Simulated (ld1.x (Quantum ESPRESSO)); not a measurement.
# Pseudopotential generation for Ge: ultrasoft, LDA (PW92)

Do these settings give a usable potential? It is generated, then checked for transferability, scattering, ghosts and hardness.

Method: ld1.x (Quantum ESPRESSO) 7.5, LDA (PW92), scalar-relativistic.

## 1. The atom and the settings

The settings as typed:

| Property | Result |
| --- | --- |
| element | germanium (Ge, Z = 32) |
| type | ultrasoft |
| frozen core | [Ar] |
| valence charge | 14 |
| reference configuration | 3d10 4s2 4p1 (charge +1) |
| partial waves | 4s (bound): rcut 1.45, rcutus 1.60 bohr; 4s channel at 0.3 Ry: rcut 1.45, rcutus 1.60 bohr; 4p (bound): rcut 1.45, rcutus 1.85 bohr; 4p channel at -0.1 Ry: rcut 1.45, rcutus 1.85 bohr; 3d (bound): rcut 1.10, rcutus 1.25 bohr; 3d channel at -1.45 Ry: rcut 1.10, rcutus 1.25 bohr |
| local potential | all-electron potential smoothed inside 1.25 bohr (lloc = -1) |
| core correction | Bessel-smoothed model core inside 0.65 bohr |
| augmentation charge | PSQ, radius 1.15 bohr |

The nodes and maxima of the atom's own shells, from an earlier all-electron run, set the scale for the radii.

All-electron outer shells of the reference configuration (LDA (PW92), scalar-relativistic, ld1.x):

| shell | level (eV) | outermost node (bohr) | outermost maximum (bohr) |
| --- | --- | --- | --- |
| 3s | -176.82 | 0.26 | 0.54 |
| 3p | -124.47 | 0.23 | 0.54 |
| 3d | -38.62 | – | 0.50 |
| 4s | -20.14 | 0.77 | 1.71 |
| 4p | -11.47 | 0.82 | 2.08 |

## 2. Generating the potential

Ge.in

```
 &input
   title='Ge', zed=32., rel=1, dft='PW', iswitch=3,
   config='[Ar] 3d10 4s2 4p1',
   nld=3, rlderiv=2.00, eminld=-5.0, emaxld=5.0, deld=0.02
 /
 &inputp
   pseudotype=3, tm=.true., lloc=-1, rcloc=1.25,
   nlcc=.true., new_core_ps=.true., rcore=0.65,
   which_augfun='PSQ', rmatch_augfun=1.15,
   file_pseudopw='Ge.UPF', file_wfcaegen='ae.wfc', file_wfcncgen='nc.wfc', file_beta='beta', file_chi='chi', file_wfcusgen='us.wfc'
 /
6
4S  1  0   2.00   0.00  1.45  1.60  0.0
4S  1  0   0.00   0.30  1.45  1.60  0.0
4P  2  1   1.00   0.00  1.45  1.85  0.0
4P  2  1   0.00  -0.10  1.45  1.85  0.0
3D  3  2  10.00   0.00  1.10  1.25  0.0
3D  3  2   0.00  -1.45  1.10  1.25  0.0
 &test
   configts(1)='3d10 4s2 4p1'
 /
```

On the command line:

```console
ld1.x < Ge.in > Ge.out
```

The output, Ge.out (without the banner and most projector matrices):

```text
     Program LD1 v.7.5
     --------------------------- All-electron run ----------------------------

     Ge
     scalar relativistic calculation

     atomic number is 32.00
     dft =PW   lsd =0 sic =0 latt =0  beta=0.20 tr2=1.0E-14
     Exchange-correlation= PW
                           (   1   4   0   0   0   0   0)
     mesh =1207 r(mesh) = 100.41023 a.u. xmin = -7.00 dx = 0.01250
     1 Ry =  13.60569312 eV, c = 137.03599908

     n l     nl                  e(Ry)          e(Ha)          e(eV)
     1 0     1S 1( 2.00)      -804.8339      -402.4169    -10950.3228
     2 0     2S 1( 2.00)      -101.3205       -50.6602     -1378.5354
     2 1     2P 1( 6.00)       -88.7242       -44.3621     -1207.1538
     3 0     3S 1( 2.00)       -12.9961        -6.4980      -176.8206
     3 1     3P 1( 6.00)        -9.1482        -4.5741      -124.4669
     3 2     3D 1(10.00)        -2.8383        -1.4191       -38.6166
     4 0     4S 1( 2.00)        -1.4804        -0.7402       -20.1422
     4 1     4P 1( 1.00)        -0.8429        -0.4215       -11.4685

     final scf error:  6.4E-15 reached in  25 iterations

     Etot =   -4191.237781 Ry,   -2095.618890 Ha,  -57024.695049 eV

     Ekin =    4265.587784 Ry,    2132.793892 Ha,   58036.278374 eV
     Encl =  -10087.292758 Ry,   -5043.646379 Ha, -137244.609705 eV
     Eh   =    1783.042737 Ry,     891.521369 Ha,   24259.532307 eV
     Exc  =    -152.575544 Ry,     -76.287772 Ha,   -2075.896024 eV

     normalization and overlap integrals

     s(1S/1S) =  1.000000  <r> =   0.0471  <r2> =    0.0030  r(max) =   0.0309
     s(2S/2S) =  1.000000  <r> =   0.2104  <r2> =    0.0522  r(max) =   0.1754
     s(2P/2P) =  1.000000  <r> =   0.1839  <r2> =    0.0414  r(max) =   0.1418
     s(3S/3S) =  1.000000  <r> =   0.6254  <r2> =    0.4515  r(max) =   0.5402
     s(3P/3P) =  1.000000  <r> =   0.6478  <r2> =    0.4945  r(max) =   0.5402
     s(3D/3D) =  1.000000  <r> =   0.7354  <r2> =    0.6935  r(max) =   0.5012
     s(4S/4S) =  1.000000  <r> =   2.0218  <r2> =    4.6860  r(max) =   1.7062
     s(4P/4P) =  1.000000  <r> =   2.5340  <r2> =    7.4506  r(max) =   2.0839

     ------------------------ End of All-electron run ------------------------

     --------------------- Generating US pseudopotential ---------------------

      Generating local potential from pseudized AE potential:
      Matching radius rcloc =   1.2500

      Local pseudo, rcloc= 1.264 Estimated cut-off energy=    15.05 Ry

      Computing core charge for nlcc:

       r > 0.65 : true rho core
      Core charge pseudized with two Bessel functions
      Integrated core pseudo-charge :  10.11
      Wfc-us  4S rcutus= 1.583  Estimated cut-off energy=    17.24 Ry
      Wfc-us  4S rcutus= 1.583  Estimated cut-off energy=    19.82 Ry
      Wfc-us  4P rcutus= 1.839  Estimated cut-off energy=    21.63 Ry
      Wfc-us  4P rcutus= 1.839  Estimated cut-off energy=    22.72 Ry
      Wfc-us  3D rcutus= 1.264  Estimated cut-off energy=    74.09 Ry
      Wfc-us  3D rcutus= 1.264  Estimated cut-off energy=   111.94 Ry

     Q pseudized with Bessel functions
     Expected ecutrho=     333.1810 due to l1=  2   l2=  2

     ------------------- End of pseudopotential generation -------------------

     [... the all-electron block is printed once more ...]


     Computing logarithmic derivative in   1.99478
     Computing logarithmic derivative in   1.99478
     Computing the partial wave expansion
     R is outside the sphere for l=    0 j= 0.00
     R is outside the sphere for l=    0 j= 0.00
     R is outside the sphere for l=    1 j= 0.00
     R is outside the sphere for l=    1 j= 0.00
     R is outside the sphere for l=    2 j= 0.00
     R is outside the sphere for l=    2 j= 0.00

     ---------------------- Testing the pseudopotential ----------------------

     Ge
     scalar relativistic calculation

     atomic number is 32.00   valence charge is 14.00
     dft =PW   lsd =0 sic =0 latt =0  beta=0.20 tr2=1.0E-14
     mesh =1207 r(mesh) = 100.41023 xmin = -7.00 dx = 0.01250

     n l     nl             e AE (Ry)        e PS (Ry)    De AE-PS (Ry)
     3 2     3D   1(10.00)       -2.83827       -2.83827        0.00000
     1 0     4S   1( 2.00)       -1.48042       -1.48043        0.00001
     2 1     4P   1( 1.00)       -0.84292       -0.84292        0.00000

     eps = 1.9E-16  iter =  6

     Etot =   -4191.237781 Ry,   -2095.618890 Ha,  -57024.695049 eV
     Etotps =  -212.920598 Ry,    -106.460299 Ha,   -2896.932314 eV

     Ekin =      54.018785 Ry,      27.009392 Ha,     734.963007 eV
     Encl =    -421.248256 Ry,    -210.624128 Ha,   -5731.374496 eV
     Ehrt =     159.211369 Ry,      79.605684 Ha,    2166.181025 eV
     Ecxc =     -57.391210 Ry,     -28.695605 Ha,    -780.847188 eV
     (Ecc =     -24.958976 Ry,     -12.479488 Ha,    -339.584167 eV)
     Epseu=      52.488714 Ry,      26.244357 Ha,     714.145338 eV

     ---------------------- End of pseudopotential test ----------------------
```

It took 1.9 s on 1 thread of Neoverse-V1, shared host. (Generation and the later configuration tests together.)

All-electron and pseudo partial waves u(r) = r·R(r), from the program's wave files:

```csv
r (bohr),4s AE,4s PS
0.093,0.1426,0.0266
0.185,0.1764,0.0547
0.278,-0.0844,0.0863
0.370,-0.2954,0.1221
0.463,-0.3670,0.1637
0.555,-0.3197,0.2106
0.648,-0.1998,0.2636
0.740,-0.0487,0.3210
0.833,0.1105,0.3827
0.925,0.2591,0.4459
1.018,0.3921,0.5098
1.110,0.5033,0.5710
1.203,0.5945,0.6284
1.295,0.6646,0.6786
1.388,0.7167,0.7209
1.480,0.7521,0.7527
1.573,0.7736,0.7736
1.665,0.7829,0.7829
1.758,0.7822,0.7822
1.850,0.7732,0.7732
1.943,0.7575,0.7575
2.035,0.7367,0.7367
2.128,0.7116,0.7116
2.220,0.6838,0.6838
2.313,0.6536,0.6536
2.405,0.6223,0.6223
```

## 3. Testing the new file in other configurations

Ge.test.in

```
 &input
   title='Ge', zed=32., rel=1, dft='PW', iswitch=2,
   config='[Ar] 3d10 4s2 4p1'
 /
 &test
   file_pseudo='Ge.UPF', nconf=10,
   configts(1)='3d10 4s2 4p1',
   configts(2)='3d10 4s2 4p2',
   configts(3)='3d10 4s2 4p0',
   configts(4)='3d10 4s1 4p0',
   configts(5)='3d10 4s0 4p0',
   configts(6)='3d9 4s2 4p3',
   configts(7)='3d10 4s2 4p2.3',
   configts(8)='3d10 4s0 4p4',
   configts(9)='3d10 4s2 4p1', lsdts(9)=1,
   configts(10)='3d10 4s2 4p2', lsdts(10)=1
 /
```

On the command line:

```console
ld1.x < Ge.test.in > Ge.test.out
```

Ge.test.out, the pseudopotential blocks, each with the warnings that came before it:

```text
     ---------------------- Testing the pseudopotential ----------------------

     Ge
     scalar relativistic calculation

     atomic number is 32.00   valence charge is 14.00
     dft =PW   lsd =0 sic =0 latt =0  beta=0.20 tr2=1.0E-14
     mesh =1207 r(mesh) = 100.41023 xmin = -7.00 dx = 0.01250

     n l     nl             e AE (Ry)        e PS (Ry)    De AE-PS (Ry)
     3 2     3D   1(10.00)       -2.83827       -2.83827        0.00000
     1 0     4S   1( 2.00)       -1.48042       -1.48043        0.00001
     2 1     4P   1( 1.00)       -0.84292       -0.84292        0.00000

     eps = 1.9E-16  iter =  6

     Etot =   -4191.237781 Ry,   -2095.618890 Ha,  -57024.695050 eV
     Etotps =  -212.920598 Ry,    -106.460299 Ha,   -2896.932314 eV

     Ekin =      54.018785 Ry,      27.009392 Ha,     734.963007 eV
     Encl =    -421.248256 Ry,    -210.624128 Ha,   -5731.374496 eV
     Ehrt =     159.211369 Ry,      79.605684 Ha,    2166.181025 eV
     Ecxc =     -57.391210 Ry,     -28.695605 Ha,    -780.847188 eV
     (Ecc =     -24.958976 Ry,     -12.479488 Ha,    -339.584167 eV)
     Epseu=      52.488714 Ry,      26.244357 Ha,     714.145338 eV

     ---------------------- End of pseudopotential test ----------------------

     ---------------------- Testing the pseudopotential ----------------------

     Ge
     [...]
     n l     nl             e AE (Ry)        e PS (Ry)    De AE-PS (Ry)
     3 2     3D   1(10.00)       -2.17258       -2.17234       -0.00024
     1 0     4S   1( 2.00)       -0.87799       -0.87800        0.00001
     2 1     4P   1( 2.00)       -0.29743       -0.29743        0.00001

     eps = 4.2E-15  iter =  8

     Etot =   -4191.798606 Ry,   -2095.899303 Ha,  -57032.325467 eV
     Etotps =  -213.481501 Ry,    -106.740750 Ha,   -2904.563789 eV
     dEtot_ae =      -0.560825 Ry
     dEtot_ps =      -0.560903 Ry,   Delta E=       0.000078 Ry

     [...]
     ---------------------- End of pseudopotential test ----------------------

     ---------------------- Testing the pseudopotential ----------------------

     Ge
     [...]
     n l     nl             e AE (Ry)        e PS (Ry)    De AE-PS (Ry)
     3 2     3D   1(10.00)       -3.64177       -3.64258        0.00082
     1 0     4S   1( 2.00)       -2.17788       -2.17794        0.00006
     2 1     4P   1( 0.00)       -1.47859       -1.47861        0.00002

     eps = 2.3E-15  iter = 10

     Etot =   -4190.083132 Ry,   -2095.041566 Ha,  -57008.985260 eV
     Etotps =  -211.765779 Ry,    -105.882889 Ha,   -2881.220202 eV
     dEtot_ae =       1.154648 Ry
     dEtot_ps =       1.154819 Ry,   Delta E=      -0.000171 Ry

     [...]
     ---------------------- End of pseudopotential test ----------------------

     ---------------------- Testing the pseudopotential ----------------------

     Ge
     [...]
     n l     nl             e AE (Ry)        e PS (Ry)    De AE-PS (Ry)
     3 2     3D   1(10.00)       -4.66587       -4.67068        0.00481
     1 0     4S   1( 1.00)       -3.00586       -3.00633        0.00048
     2 1     4P   1( 0.00)       -2.23564       -2.23595        0.00030

     eps = 2.8E-16  iter =  9

     Etot =   -4187.494877 Ry,   -2093.747438 Ha,  -56973.770244 eV
     Etotps =  -209.177020 Ry,    -104.588510 Ha,   -2845.998342 eV
     dEtot_ae =       3.742904 Ry
     dEtot_ps =       3.743578 Ry,   Delta E=      -0.000674 Ry

     [...]
     ---------------------- End of pseudopotential test ----------------------

     Warning: n=3, l=2 expected 0 nodes, found 1
     ---------------------- Testing the pseudopotential ----------------------

     Ge
     [...]
     n l     nl             e AE (Ry)        e PS (Ry)    De AE-PS (Ry)
     3 2     3D   1(10.00)       -5.76150       -5.77304        0.01155  !
     1 0     4S   1( 0.00)       -3.84641       -3.84819        0.00177
     2 1     4P   1( 0.00)       -3.00061       -3.00193        0.00131

     eps = 2.8E-16  iter =  7

     Etot =   -4184.066059 Ry,   -2092.033030 Ha,  -56927.118809 eV
     Etotps =  -205.746833 Ry,    -102.873417 Ha,   -2799.328275 eV
     dEtot_ae =       7.171721 Ry
     dEtot_ps =       7.173765 Ry,   Delta E=      -0.002043 Ry

     [...]
     ---------------------- End of pseudopotential test ----------------------

     ---------------------- Testing the pseudopotential ----------------------

     Ge
     [...]
     n l     nl             e AE (Ry)        e PS (Ry)    De AE-PS (Ry)
     3 2     3D   1( 9.00)       -2.89393       -2.87774       -0.01619  !
     1 0     4S   1( 2.00)       -1.04580       -1.04740        0.00160
     2 1     4P   1( 3.00)       -0.38999       -0.39023        0.00024

     eps = 5.6E-15  iter = 13

     Etot =   -4189.613393 Ry,   -2094.806697 Ha,  -57002.594131 eV
     Etotps =  -211.303345 Ry,    -105.651672 Ha,   -2874.928462 eV
     dEtot_ae =       1.624388 Ry
     dEtot_ps =       1.617253 Ry,   Delta E=       0.007134 Ry

     [...]
     ---------------------- End of pseudopotential test ----------------------

     ---------------------- Testing the pseudopotential ----------------------

     Ge
     [...]
     n l     nl             e AE (Ry)        e PS (Ry)    De AE-PS (Ry)
     3 2     3D   1(10.00)       -2.00854       -2.00829       -0.00025
     1 0     4S   1( 2.00)       -0.72429       -0.72429        0.00001
     2 1     4P   1( 2.30)       -0.15892       -0.15893        0.00001

     eps = 6.1E-15  iter = 10

     Etot =   -4191.866688 Ry,   -2095.933344 Ha,  -57033.251769 eV
     Etotps =  -213.549593 Ry,    -106.774796 Ha,   -2905.490227 eV
     dEtot_ae =      -0.628907 Ry
     dEtot_ps =      -0.628995 Ry,   Delta E=       0.000088 Ry

     [...]
     ---------------------- End of pseudopotential test ----------------------

     ---------------------- Testing the pseudopotential ----------------------

     Ge
     [...]
     n l     nl             e AE (Ry)        e PS (Ry)    De AE-PS (Ry)
     3 2     3D   1(10.00)       -2.41612       -2.41889        0.00277
     1 0     4S   1( 0.00)       -1.01257       -1.01260        0.00003
     2 1     4P   1( 4.00)       -0.39187       -0.39187        0.00001

     eps = 2.3E-15  iter =  9

     Etot =   -4190.595872 Ry,   -2095.297936 Ha,  -57015.961434 eV
     Etotps =  -212.278661 Ry,    -106.139330 Ha,   -2888.198317 eV
     dEtot_ae =       0.641909 Ry
     dEtot_ps =       0.641937 Ry,   Delta E=      -0.000028 Ry

     [...]
     ---------------------- End of pseudopotential test ----------------------

     ---------------------- Testing the pseudopotential ----------------------

     Ge
     [...]
     n l     nl             e AE (Ry)        e PS (Ry)    De AE-PS (Ry)
     3 2     3D   1( 5.00)       -2.83918       -2.83936        0.00019
     1 0     4S   1( 1.00)       -1.50546       -1.50547        0.00001
     2 1     4P   1( 1.00)       -0.86819       -0.86819       -0.00000
     3 2     3D   2( 5.00)       -2.83115       -2.83104       -0.00011
     1 0     4S   2( 1.00)       -1.44712       -1.44713        0.00001
     2 1     4P   2( 0.00)       -0.80899       -0.80900        0.00001

     eps = 1.4E-15  iter =  8

     Etot =   -4191.252450 Ry,   -2095.626225 Ha,  -57024.894632 eV
     Etotps =  -212.935264 Ry,    -106.467632 Ha,   -2897.131855 eV
     dEtot_ae =      -0.014669 Ry
     dEtot_ps =      -0.014666 Ry,   Delta E=      -0.000003 Ry

     [...]
     ---------------------- End of pseudopotential test ----------------------

     ---------------------- Testing the pseudopotential ----------------------

     Ge
     [...]
     n l     nl             e AE (Ry)        e PS (Ry)    De AE-PS (Ry)
     3 2     3D   1( 5.00)       -2.16472       -2.16477        0.00006
     1 0     4S   1( 1.00)       -0.90915       -0.90917        0.00002
     2 1     4P   1( 2.00)       -0.32852       -0.32852        0.00001
     3 2     3D   2( 5.00)       -2.15228       -2.15189       -0.00040
     1 0     4S   2( 1.00)       -0.81680       -0.81680        0.00001
     2 1     4P   2( 0.00)       -0.23882       -0.23884        0.00001

     eps = 8.3E-15  iter = 10

     Etot =   -4191.842901 Ry,   -2095.921451 Ha,  -57032.928132 eV
     Etotps =  -213.525799 Ry,    -106.762899 Ha,   -2905.166491 eV
     dEtot_ae =      -0.605120 Ry
     dEtot_ps =      -0.605201 Ry,   Delta E=       0.000080 Ry

     [...]
     ---------------------- End of pseudopotential test ----------------------
```

The tests as a table, with energies relative to 3d10 4s2 4p1. Spin-polarised rows fill open shells by Hund's rule and count from the unpolarised reference. A star marks tests that logged a warning.

| valence configuration | charge | ΔE all-electron (eV) | error AE − PS (meV) |
| --- | --- | --- | --- |
| 3d10 4s2 4p2 | 0 | -7.630 | +1.1 |
| 3d10 4s2 4p0 | +2 | 15.710 | -2.3 |
| 3d10 4s1 4p0 | +3 | 50.925 | -9.2 |
| 3d10 4s0 4p0 * | +4 | 97.576 | -28 |
| 3d9 4s2 4p3 | 0 | 22.101 | +97 |
| 3d10 4s2 4p2.3 | -0.3 | -8.557 | +1.2 |
| 3d10 4s0 4p4 | 0 | 8.734 | -0.4 |
| 3d10 4s2 4p1 (spin-polarised) | +1 | -0.200 | 0.0 |
| 3d10 4s2 4p2 (spin-polarised) | 0 | -8.233 | +1.1 |

## 4. Does it scatter like the atom?

Taken from the files of the generation run. The phase is arctan(r·u′/u) with u = r·R, unwrapped, with energies in Ry. A pole is an energy at which the radial function vanishes at the test radius. The pseudo phase is shifted by a multiple of π to meet the all-electron one at the reference energy. Levels narrower than the energy grid can be missing from the poles. The last column is the largest difference on the grid between −1 and +1 Ry.

```tsv
channel	radius (bohr)	reference (Ry)	poles AE	poles PS	window around the reference with phases within 0.05 rad (Ry)	largest difference near zero (rad)
s	2.00	-1.48	1.43	1.44	the whole range	0.000
p	2.00	-0.84	2.98	2.93	the whole range	0.000
d	2.00	-2.84	-2.73	-2.73	the whole range	0.000
```

Phases (rad) along the scan:

```csv
E (Ry),d AE,d PS,p AE,p PS
-5.00,1.326,1.326,1.299,1.298
-4.48,1.305,1.305,1.275,1.275
-3.96,1.274,1.274,1.246,1.245
-3.44,1.204,1.204,1.206,1.206
-2.92,-0.266,-0.267,1.151,1.151
-2.40,-1.766,-1.766,1.069,1.068
-1.88,-1.850,-1.850,0.931,0.931
-1.36,-1.909,-1.909,0.671,0.671
-0.84,-1.976,-1.976,0.142,0.142
-0.32,-2.067,-2.067,-0.581,-0.581
0.20,-2.210,-2.210,-1.035,-1.035
0.72,-2.471,-2.471,-1.258,-1.259
1.24,-2.975,-2.974,-1.382,-1.382
1.76,-3.655,-3.653,-1.460,-1.461
2.28,-4.111,-4.109,-1.516,-1.517
2.80,-4.346,-4.344,-1.558,-1.561
3.32,-4.477,-4.475,-1.594,-1.599
3.84,-4.561,-4.559,-1.625,-1.634
4.36,-4.619,-4.617,-1.655,-1.671
4.88,-4.664,-4.662,-1.686,-1.714
```

## 5. Plane-wave convergence, by spherical Bessel functions

A separate test, outside the generator: the pseudo-atom's Hamiltonian at the reference potential is diagonalised in spherical Bessel functions j_l(qr) that vanish at 20 bohr, with q² up to the cutoff.

All-electron valence levels (Ry): 4s -1.4804, 4p -0.8429, 3d -2.8383. The lowest levels of each channel (Ry) by cutoff; the last column sums, over occupied levels, occupation times the distance from the level at 400 Ry. A positive value at high cutoff is not a bound level.

```csv
cutoff (Ry),s #1,p #1,d #1,f #1,Σ f·Δε (mRy)
8,-1.4587,-0.8426,-0.3734,-0.0526,24692.6
21,-1.4801,-0.8428,-1.8603,-0.0526,9780.1
40,-1.4804,-0.8429,-2.7381,-0.0526,1002.2
70,-1.4804,-0.8429,-2.8371,-0.0526,11.9
90,-1.4805,-0.8429,-2.8375,-0.0526,8.0
110,-1.4805,-0.8429,-2.8381,-0.0526,1.9
160,-1.4805,-0.8429,-2.8382,-0.0526,0.4
200,-1.4805,-0.8429,-2.8383,-0.0526,0.2
400,-1.4805,-0.8429,-2.8383,-0.0526,0.0
```

The sum stays within 10 mRy from 90 Ry and within 1 mRy from 160 Ry. The sum leaves out empty levels, which can need more. Ghost test: no level below the all-electron spectrum of its channel (s, p, d, f tested).

## 6. Results

| quantity | value |
| --- | --- |
| cutoffs for 10 and 1 mRy, occupied levels | 90 Ry and 160 Ry |
| bound ghosts | none found |
| largest test error (AE − PS), unpolarised tests | +97 meV, for 3d9 4s2 4p3 |
| largest phase difference near zero energy, channels read | 0.000 rad |
| lowest eigenvalue of the overlap (Bessel basis) | 0.456 (s) |
| density cutoff estimated by the generator | 333 Ry |

The worst unpolarised test, 3d9 4s2 4p3, is off by 97 meV on 22.1 eV; by total energies transferability rates as fair. By its cutoff, 90 Ry for the looser tolerance, it is hard. The slowest occupied level is 3d: taken alone it needs 90 Ry to come within 1 mRy, against 18 Ry for 4s. The Bessel-basis test finds no level below the valence levels. Near zero energy the phases of the channels with partial waves agree within 0.001 rad.
